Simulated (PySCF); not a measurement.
# C5H10F2S: a tour of settings

Which settings matter for C5H10F2S (`CCSCCC(F)F`)?

Computed with PySCF 2.14.0, with density-fitted response routines of our own, on a single molecule in the gas phase. Atoms count from 0, in the outputs and in this text.

### 1 The starting structure

18 atoms, charge 0, multiplicity 1; geometry from: GFN2-xTB.

Bonds of the start (Å): C0–C1 1.52, C1–S2 1.83, S2–C3 1.83, C3–C4 1.52, C4–C5 1.52, C5–F6 1.36, C5–F7 1.35, C0–H8 1.09, C0–H9 1.09, C0–H10 1.09, C1–H11 1.09, C1–H12 1.09, C3–H13 1.09, C3–H14 1.09, C4–H15 1.09, C4–H16 1.09, C5–H17 1.10.

### 2 TDDFT and polarisability: CAM-B3LYP/3-21G

What the job is given:

```
{"job": {"kind": "uv", "xc": "CAM-B3LYP", "basis": "3-21G", "nstates": 3, "ntriplets": 0, "tda": true, "scf": {"guess": "atom"}}, "charge": 0, "multiplicity": 1}
C      2.549735     0.667659    -0.014736
C      2.109658    -0.442245    -0.949831
S      0.402980    -0.217226    -1.557194
C     -0.523354    -0.819021    -0.094269
C     -2.016250    -0.612694    -0.290448
C     -2.374353     0.864570    -0.253414
F     -2.173349     1.374478     0.989280
F     -3.689343     1.046990    -0.523147
H      1.942044     0.689142     0.887069
H      2.464449     1.631508    -0.510321
H      3.587190     0.515341     0.275133
H      2.157331    -1.420920    -0.471893
H      2.723445    -0.455552    -1.849917
H     -0.299557    -1.879958     0.020866
H     -0.174589    -0.271671     0.781567
H     -2.568863    -1.120394     0.503685
H     -2.333292    -1.013690    -1.254484
H     -1.792641     1.470002    -0.964364
```

With the program's defaults for keys left out, this is: TDA CAM-B3LYP/3-21G, vertical, gas phase, core orbitals frozen in the response.

Run with:

```
$ OMP_NUM_THREADS=1 python probes_run.py task.json out
```

The driver reads the jobs from task.json and runs them one after another.

Standard output:

```text
final grid: 144720 points
cycle   1  E = -790.0001088111  dE =  1.977e+00  |g| = 7.950e-01  |ddm| = 4.073e+00
cycle   2  E = -790.0385841760  dE = -3.848e-02  |g| = 7.112e-01  |ddm| = 1.196e+00
cycle   3  E = -790.1323896987  dE = -9.381e-02  |g| = 6.875e-02  |ddm| = 5.383e-01
cycle   4  E = -790.1332246993  dE = -8.350e-04  |g| = 2.682e-02  |ddm| = 8.448e-02
cycle   5  E = -790.1333648547  dE = -1.402e-04  |g| = 4.734e-03  |ddm| = 3.142e-02
cycle   6  E = -790.1333704545  dE = -5.600e-06  |g| = 1.056e-03  |ddm| = 7.144e-03
cycle   7  E = -790.1333707765  dE = -3.220e-07  |g| = 3.145e-04  |ddm| = 2.108e-03
cycle   8  E = -790.1333708020  dE = -2.549e-08  |g| = 6.955e-05  |ddm| = 3.953e-04
cycle   9  E = -790.1333708037  dE = -1.660e-09  |g| = 1.395e-05  |ddm| = 1.604e-04
cycle  10  E = -790.1333708037  dE = -7.140e-11  |g| = 4.704e-06  |ddm| = 3.580e-05
converged SCF energy = -790.1333708037

Static polarisability (au): isotropic 63.352, principal 52.381 57.568 80.108

Singlet excitations
state   eV       nm        f      main configurations
  1   6.2213    199.3   0.00028   H->L 0.98
  2   7.7411    160.2   0.00635   H->L+1 0.96
  3   8.5933    144.3   0.00629   H->L+2 0.97
```

Run time: 31 s. Hardware: 1 thread, shared host.

The orbitals next to the gap, with their largest atomic shares:

| orbital | eV | atoms |
| --- | --- | --- |
| HOMO−3 | -10.95 | S2 21 %, C1 19 %, C3 13 % |
| HOMO−2 | -10.39 | F6 21 %, F7 21 %, S2 14 % |
| HOMO−1 | -9.79 | S2 48 %, C3 9 %, C1 9 % |
| HOMO | -7.75 | S2 85 % |
| LUMO | 2.71 | S2 44 %, C3 22 %, C1 20 % |
| LUMO+1 | 3.74 | S2 38 %, C1 23 %, C3 22 % |
| LUMO+2 | 4.08 | C3 18 %, H14 12 %, H13 10 % |

With each of the 3 states as a Gaussian band of 0.4 eV half-width at 1/e, the curve within the window shown has maxima at 199 nm (ε 11), 160 nm (ε 260), 144 nm (ε 260) L/(mol cm). Beyond the last state computed it falls off for lack of states. The curve at chosen wavelengths:

nm, ε (L/mol/cm) and a bar:
```
      139        145 #################
      142        236 ############################
      145        253 ##############################
      149        185 ######################
      152        166 ####################
      155        205 ########################
      158        252 ##############################
      162        240 ############################
      165        176 #####################
      168        105 ############
      171         51 ######
      175         15 ##
      178          6 #
      181          3 
      184          3 
      188          5 
      191          8 #
      194         10 #
      197         11 #
      201         11 #
      204         10 #
      207          8 #
      210          6 #
      214          3 
      217          2 
      220          1
```

Further results of this job:

```
           property  computed
  dipole moment (D)      2.87
polarisability (Å³)      9.39
 HOMO–LUMO gap (eV)     10.46
      −ε(HOMO) (eV)      7.75
```

### 3 J couplings: PBE0/ANO-RCC-VDZP

Same as in step 2 but for these lines:

```diff
@@ -1,2 +1,2 @@
-{"job": {"kind": "uv", "xc": "CAM-B3LYP", "basis": "3-21G", "nstates": 3, "ntriplets": 0, "tda": true, "scf": {"guess": "atom"}}, "charge": 0, "multiplicity": 1}
+{"job": {"kind": "j", "xc": "PBE0", "basis": "ANO-RCC-VDZP", "scf": {"level_shift": 0.3}}, "charge": 0, "multiplicity": 1}
 C      2.549735     0.667659    -0.014736
```

Method: PBE0/ANO-RCC-VDZP indirect spin-spin coupling, non-relativistic, gas phase.

Standard output:

```text
final grid: 144720 points
cycle   1  E = -793.5866117038  dE =  8.735e-01  |g| = 8.097e-01  |ddm| = 5.560e+00
cycle   2  E = -793.6491366386  dE = -6.252e-02  |g| = 7.213e-01  |ddm| = 1.089e+00
cycle   3  E = -793.7301147781  dE = -8.098e-02  |g| = 1.558e-01  |ddm| = 3.520e-01
cycle   4  E = -793.7353080659  dE = -5.193e-03  |g| = 3.727e-02  |ddm| = 1.179e-01
cycle   5  E = -793.7356124338  dE = -3.044e-04  |g| = 5.802e-03  |ddm| = 3.694e-02
cycle   6  E = -793.7356297088  dE = -1.727e-05  |g| = 2.347e-03  |ddm| = 1.620e-02
cycle   7  E = -793.7356327553  dE = -3.046e-06  |g| = 8.674e-04  |ddm| = 6.931e-03
cycle   8  E = -793.7356333495  dE = -5.943e-07  |g| = 4.234e-04  |ddm| = 3.410e-03
cycle   9  E = -793.7356334921  dE = -1.425e-07  |g| = 2.267e-04  |ddm| = 1.802e-03
cycle  10  E = -793.7356335300  dE = -3.786e-08  |g| = 9.474e-05  |ddm| = 9.269e-04
cycle  11  E = -793.7356335393  dE = -9.381e-09  |g| = 4.655e-05  |ddm| = 4.975e-04
cycle  12  E = -793.7356335419  dE = -2.535e-09  |g| = 2.258e-05  |ddm| = 2.742e-04
cycle  13  E = -793.7356335425  dE = -6.762e-10  |g| = 1.389e-05  |ddm| = 1.414e-04
level shift removed, Fock matrix diagonalised once more
converged SCF energy = -793.7356335425

Indirect spin-spin couplings (Hz)
  i      j    bonds     total        FC       PSO       DSO        SD
  0 C    1 C    1     77.884    78.265    -0.578     0.198         -
  0 C    2 S    2      0.853     1.022    -0.169     0.000         -
  0 C    3 C    3      0.089     0.100    -0.027     0.016         -
  0 C    5 C    5      0.154     0.149    -0.001     0.005         -
  0 C    6 F    6      0.284     0.256     0.002     0.030    -0.004
  0 C    8 H    1    107.943   106.172     1.056     0.715         -
  0 C    9 H    1    106.139   104.452     1.001     0.686         -
  0 C   10 H    1     94.087    92.259     1.187     0.642         -
  0 C   11 H    2     -1.648    -1.665     0.195    -0.179         -
  0 C   12 H    2     -3.210    -3.199     0.173    -0.183         -
  0 C   13 H    4      0.299     0.319     0.087    -0.107         -
  0 C   14 H    4      0.387     0.261    -0.180     0.307         -
  1 C    2 S    1    -12.646   -13.436     0.749     0.041         -
  1 C    3 C    2      0.084     0.119    -0.067     0.032         -
  1 C    4 C    3      3.435     3.526    -0.037    -0.054         -
  1 C    7 F    5      0.300     0.327     0.214    -0.203    -0.038
  1 C    8 H    2     -6.633    -6.672     0.142    -0.103         -
  1 C    9 H    2     -6.779    -6.819     0.147    -0.107         -
  1 C   10 H    2     -2.175    -2.320     0.281    -0.135         -
  1 C   11 H    1    118.902   117.323     0.629     0.949         -
  1 C   12 H    1    112.666   111.074     0.678     0.914         -
  1 C   13 H    3      1.565     1.494    -0.039     0.110         -
  1 C   14 H    3      2.300     2.220    -0.120     0.200         -
  1 C   15 H    4      0.597     0.695     0.140    -0.237         -
  1 C   16 H    4     -0.246    -0.072     0.078    -0.252         -
  2 S    3 C    1    -12.771   -13.925     1.107     0.047         -
  2 S    4 C    2      4.270     4.331    -0.072     0.011         -
  2 S    5 C    3      2.861     2.904    -0.062     0.019         -
  2 S    7 F    4      0.797     0.909    -0.087    -0.039     0.015
  2 S    8 H    3      1.113     1.232    -0.121     0.001         -
  2 S    9 H    3      0.807     0.873    -0.081     0.015         -
  2 S   10 H    3      5.820     6.076    -0.146    -0.110         -
  2 S   11 H    2     -1.335    -1.308     0.000    -0.027         -
  2 S   12 H    2      7.708     7.501     0.226    -0.019         -
  2 S   13 H    2     -0.336    -0.163    -0.154    -0.020         -
  2 S   14 H    2     -0.299    -0.293     0.003    -0.009         -
  2 S   15 H    3      7.811     7.889     0.020    -0.099         -
  2 S   16 H    3      2.708     2.417     0.243     0.048         -
  2 S   17 H    4     -0.174    -0.429     0.133     0.122         -
  3 C    4 C    1     78.435    78.790    -0.624     0.268         -
  3 C    5 C    2     -1.078    -1.047    -0.129     0.098         -
  3 C    6 F    3      1.723     1.530     0.107     0.118    -0.032
  3 C    7 F    3     10.999    10.922    -0.184    -0.253     0.515
  3 C    8 H    4      0.380     0.268    -0.209     0.321         -
  3 C   10 H    4     -0.161    -0.102     0.132    -0.190         -
  3 C   11 H    3      5.046     4.860    -0.092     0.277         -
  3 C   12 H    3      7.940     8.139     0.189    -0.388         -
  3 C   13 H    1    118.228   116.611     0.589     1.028         -
  3 C   14 H    1    127.955   126.361     0.479     1.115         -
  3 C   15 H    2     -1.276    -1.437     0.145     0.016         -
  3 C   16 H    2     -6.147    -6.252     0.083     0.022         -
  3 C   17 H    3      2.138     2.011    -0.075     0.202         -
  4 C    5 C    1     88.437    89.544    -1.446     0.340         -
  4 C    6 F    2     29.382    30.716    -2.234     0.053     0.847
  4 C    7 F    2     27.282    30.487    -3.782     0.036     0.541
  4 C   10 H    5      0.200     0.265     0.146    -0.212         -
  4 C   11 H    4     -0.246    -0.170     0.057    -0.134         -
  4 C   12 H    4      0.713     0.854     0.154    -0.296         -
  4 C   13 H    2     -2.709    -2.798     0.081     0.008         -
  4 C   14 H    2     -4.904    -5.019     0.061     0.054         -
  4 C   15 H    1    105.360   103.535     0.756     1.070         -
  4 C   16 H    1    104.114   102.279     0.756     1.079         -
  4 C   17 H    2      6.286     6.356    -0.093     0.023         -
  5 C    6 F    1   -144.545  -142.855   -15.119     1.126    12.304
  5 C    7 F    1   -141.306  -139.694   -15.010     1.093    12.305
  5 C   11 H    5      0.408     0.453     0.079    -0.124         -
  5 C   13 H    3     10.955    10.964     0.254    -0.262         -
  5 C   14 H    3      3.543     3.367    -0.141     0.318         -
  5 C   15 H    2     -9.383    -9.400    -0.156     0.174         -
  5 C   16 H    2     -3.648    -3.749    -0.125     0.227         -
  5 C   17 H    1    168.528   167.561    -0.588     1.555         -
  6 F    7 F    2    469.126   286.433   109.258    -0.466    73.902
  6 F    8 H    7      0.309    -0.010    -0.440     0.732     0.027
  6 F    9 H    7      0.169     0.006     0.014     0.161    -0.011
  6 F   11 H    6      0.180     0.148     0.495    -0.443    -0.020
  6 F   12 H    6     -0.196    -0.049     0.638    -0.766    -0.019
  6 F   13 H    4      0.666     0.617     1.174    -0.969    -0.156
  6 F   14 H    4      2.394     1.259    -0.119     1.541    -0.286
  6 F   15 H    3     18.499    18.258     0.557     0.232    -0.549
  6 F   16 H    3     40.474    42.511     0.094    -1.939    -0.192
  6 F   17 H    2     74.535    76.789     1.972    -0.606    -3.620
  7 F   10 H    7     -0.169    -0.002     0.534    -0.710     0.010
  7 F   11 H    6      0.172     0.393     0.521    -0.778     0.036
  7 F   12 H    6     -0.209     0.031     0.540    -0.793     0.012
  7 F   13 H    4      3.691     3.764     1.027    -1.229     0.128
  7 F   14 H    4     -2.568    -1.722     0.357    -1.146    -0.057
  7 F   15 H    3      7.660     7.791     0.326    -0.057    -0.400
  7 F   16 H    3      6.882     5.498     1.689     0.236    -0.543
  7 F   17 H    2     76.676    79.055     1.869    -0.736    -3.512
  8 H    9 H    2    -19.093   -18.901     2.186    -2.379         -
  8 H   10 H    2    -19.494   -19.223     2.265    -2.536         -
  8 H   11 H    3      4.278     4.127     0.437    -0.286         -
  8 H   12 H    3     14.671    15.347     2.060    -2.735         -
  8 H   14 H    5      0.533    -0.399    -2.395     3.327         -
  8 H   16 H    6     -0.159     0.099     0.481    -0.739         -
  9 H   10 H    2    -19.484   -19.172     2.325    -2.638         -
  9 H   11 H    3     13.620    14.289     2.065    -2.734         -
  9 H   12 H    3      3.858     3.700     0.525    -0.367         -
  9 H   13 H    5     -0.434    -0.044     0.783    -1.173         -
  9 H   14 H    5      0.237     0.145    -0.102     0.194         -
  9 H   15 H    6     -0.246     0.002     0.569    -0.816         -
  9 H   16 H    6     -0.338    -0.009     0.450    -0.779         -
  9 H   17 H    7      0.158    -0.002    -0.609     0.769         -
 10 H   11 H    3      2.335     2.253     0.570    -0.487         -
 10 H   12 H    3      3.510     3.410     0.554    -0.454         -
 10 H   13 H    5     -0.299    -0.115     0.546    -0.730         -
 10 H   14 H    5      0.172     0.210     0.321    -0.358         -
 10 H   16 H    6     -0.172     0.147     0.657    -0.975         -
 10 H   17 H    7     -0.168    -0.003     0.333    -0.498         -
 11 H   12 H    2    -19.456   -19.436     2.044    -2.064         -
 11 H   13 H    4      0.679    -0.044    -1.294     2.018         -
 11 H   14 H    4      0.166    -0.170    -0.451     0.786         -
 11 H   16 H    5     -0.311    -0.024     0.337    -0.625         -
 11 H   17 H    6     -0.356     0.031     0.364    -0.751         -
 12 H   13 H    4     -0.650    -0.236     0.647    -1.061         -
 12 H   14 H    4     -1.332    -0.799     0.921    -1.453         -
 12 H   15 H    5      0.353     0.765     0.777    -1.189         -
 12 H   16 H    5     -0.458     0.024     0.469    -0.951         -
 12 H   17 H    6     -0.391    -0.015     0.182    -0.559         -
 13 H   14 H    2    -15.527   -15.603     1.756    -1.680         -
 13 H   15 H    3      4.998     4.692     0.086     0.220         -
 13 H   16 H    3      2.844     2.682     0.398    -0.237         -
 13 H   17 H    4     -1.164    -0.792     1.112    -1.483         -
 14 H   15 H    3      2.154     1.982     0.331    -0.159         -
 14 H   16 H    3     14.401    14.972     1.846    -2.416         -
 15 H   16 H    2    -20.574   -20.520     1.704    -1.758         -
 15 H   17 H    3      8.133     8.837     1.920    -2.624         -
 16 H   17 H    3      0.850     0.611     0.284    -0.045         -
```

It took 2.5 min on 1 thread, shared host.

This basis has no tight s functions, so the Fermi-contact terms are rough.

A choice of the couplings up to four bonds, sorted by the number of bonds, with means over like pairs; isotopes 13C, 19F, 1H, 33S:

```csv
pair,bonds,J (Hz),Fermi contact (Hz),dihedral (°)
C5–H17,1,168.5,167.6,–
C5–F6,1,-142.9,-141.3,–
C3–H13,1,123.1,121.5,–
C1–H11,1,115.8,114.2,–
C4–H15,1,104.7,102.9,–
C0–H8,1,102.7,101.0,–
C4–C5,1,88.4,89.5,–
C3–C4,1,78.4,78.8,–
C0–C1,1,77.9,78.3,–
F6–F7,2,469.1,286.4,–
F6–H17,2,75.6,77.9,–
C4–F6,2,28.3,30.6,–
H15–H16,2,-20.6,-20.5,–
H11–H12,2,-19.5,-19.4,–
H8–H9,2,-19.4,-19.1,–
H13–H14,2,-15.5,-15.6,–
C5–H15,2,-6.5,-6.6,–
C4–H17,2,6.3,6.4,–
F6–H16,3,24.1,25.2,–
F6–H15,3,12.7,11.9,54
H13–H15,3,9.7,9.8,–
C5–H13,3,7.2,7.2,–
H8–H11,3,7.0,7.2,–
C3–H11,3,6.5,6.5,–
C3–F6,3,6.4,6.2,–
S2–H15,3,5.3,5.2,–
H15–H17,3,4.5,4.7,–
F6–H14,4,3.0,2.5,–
```

Where two rows join the same classes of atoms, they are the two kinds of pair (J and J′ of an AA′XX′ pattern), each a mean over its own pairs alone.

The spin-dipole term was solved for some atoms only; pairs without it lack that part.

The response was solved for the nuclei of C, F, H alone, so couplings that need other nuclei can be missing.

Quadrupole couplings from the field gradients of the same density:

| atom | isotope | eQq/h (MHz) | η |
| --- | --- | --- | --- |
| S2 | 33S | 43.6 | 0.60 |

### 4 Nuclear shieldings: PBE0/def2-SVPD

Same as in step 3 but for these lines:

```diff
@@ -1,2 +1,2 @@
-{"job": {"kind": "j", "xc": "PBE0", "basis": "ANO-RCC-VDZP", "scf": {"level_shift": 0.3}}, "charge": 0, "multiplicity": 1}
+{"job": {"kind": "nmr", "xc": "PBE0", "basis": "def2-SVPD", "pop": false, "scf": {"conv": 1e-11}}, "charge": 0, "multiplicity": 1}
 C      2.549735     0.667659    -0.014736
```

With the program's defaults for keys left out, this is: GIAO PBE0/def2-SVPD NMR shielding, non-relativistic, gas phase.

Standard output:

```text
final grid: 144720 points
cycle   1  E = -793.4004930669  dE =  7.219e-01  |g| = 6.433e-01  |ddm| = 5.291e+00
cycle   2  E = -793.3486450724  dE =  5.185e-02  |g| = 8.805e-01  |ddm| = 1.514e+00
cycle   3  E = -793.4797805161  dE = -1.311e-01  |g| = 7.202e-02  |ddm| = 7.898e-01
cycle   4  E = -793.4807107307  dE = -9.302e-04  |g| = 2.917e-02  |ddm| = 1.235e-01
cycle   5  E = -793.4809085360  dE = -1.978e-04  |g| = 5.433e-03  |ddm| = 4.674e-02
cycle   6  E = -793.4809149740  dE = -6.438e-06  |g| = 2.392e-03  |ddm| = 1.340e-02
cycle   7  E = -793.4809165339  dE = -1.560e-06  |g| = 3.421e-04  |ddm| = 4.019e-03
cycle   8  E = -793.4809165622  dE = -2.831e-08  |g| = 1.040e-04  |ddm| = 8.492e-04
cycle   9  E = -793.4809165649  dE = -2.747e-09  |g| = 3.178e-05  |ddm| = 2.349e-04
cycle  10  E = -793.4809165652  dE = -2.117e-10  |g| = 8.116e-06  |ddm| = 5.330e-05
cycle  11  E = -793.4809165652  dE = -1.000e-11  |g| = 3.340e-06  |ddm| = 1.456e-05
cycle  12  E = -793.4809165652  dE = -2.274e-12  |g| = 6.830e-07  |ddm| = 4.736e-06
converged SCF energy = -793.4809165652

GIAO shielding tensors (ppm)
atom      isotropic    diamagn.    paramagn.     s11        s22        s33       span
  0 C      178.774     252.832     -74.058    158.516    184.775    193.032     34.516
  1 C      161.189     260.397     -99.207    148.754    153.984    180.831     32.077
  2 S      562.999    1061.110    -498.110    440.397    491.057    757.545    317.148
  3 C      163.308     261.195     -97.886    137.379    171.933    180.613     43.234
  4 C      160.316     267.821    -107.505    150.776    158.032    172.142     21.366
  5 C       79.449     234.501    -155.052     56.853     81.765     99.728     42.875
  6 F      329.997     466.798    -136.801    243.890    352.401    393.699    149.809
  7 F      327.104     455.890    -128.786    222.319    350.113    408.879    186.560
  8 H       30.323      36.659      -6.336     25.274     30.948     34.748      9.474
  9 H       30.636      29.865       0.771     26.667     28.885     36.357      9.690
 10 H       30.582      21.453       9.129     25.580     27.587     38.578     12.998
 11 H       29.396      33.436      -4.041     24.065     28.845     35.277     11.212
 12 H       29.327      28.310       1.017     23.189     28.191     36.600     13.411
 13 H       29.113      37.376      -8.264     23.209     28.418     35.712     12.503
 14 H       28.808      39.136     -10.329     23.647     29.838     32.938      9.291
 15 H       29.641      27.773       1.868     25.453     28.280     35.189      9.736
 16 H       29.858      30.664      -0.805     25.475     29.648     34.453      8.979
 17 H       25.227      33.320      -8.093     21.507     26.110     28.064      6.557
```

It took 2.2 min on 1 thread, shared host.

The references, computed at this level on geometries of the same kind, shield at (ppm): 1H TMS 31.88, 13C TMS 194.1, 19F CFCl3 198.6. Their shielding less the atom's gives the shift. The references are single molecules in the gas phase, so shifts against H2O, NH3, PH3, H3PO4 or CFCl3 are not on the usual liquid scales and can be off by tens of ppm. Atoms listed in one row are averaged.

```
      atoms                          environment  σ (ppm)  δ (ppm)
         C5                 sp3 CH bonded to 2 F     79.4    114.7
         C4                              sp3 CH2    160.3     33.8
         C1                  sp3 CH2 bonded to S    161.2     33.0
         C3                  sp3 CH2 bonded to S    163.3     30.8
         C0                        methyl carbon    178.8     15.4
        H17  hydrogen on an sp3 CH bonded to 2 F    25.23     6.65
   H13, H14   hydrogen on an sp3 CH2 bonded to S    28.96     2.92
   H11, H12   hydrogen on an sp3 CH2 bonded to S    29.36     2.51
   H15, H16               hydrogen on an sp3 CH2    29.75     2.13
H8, H9, H10          hydrogen on a methyl carbon    30.51     1.36
         S2                       sulfide sulfur      563        –
     F6, F7              fluorine of a CF2 group    328.6   -130.0
```

[end of part 1 of 2]
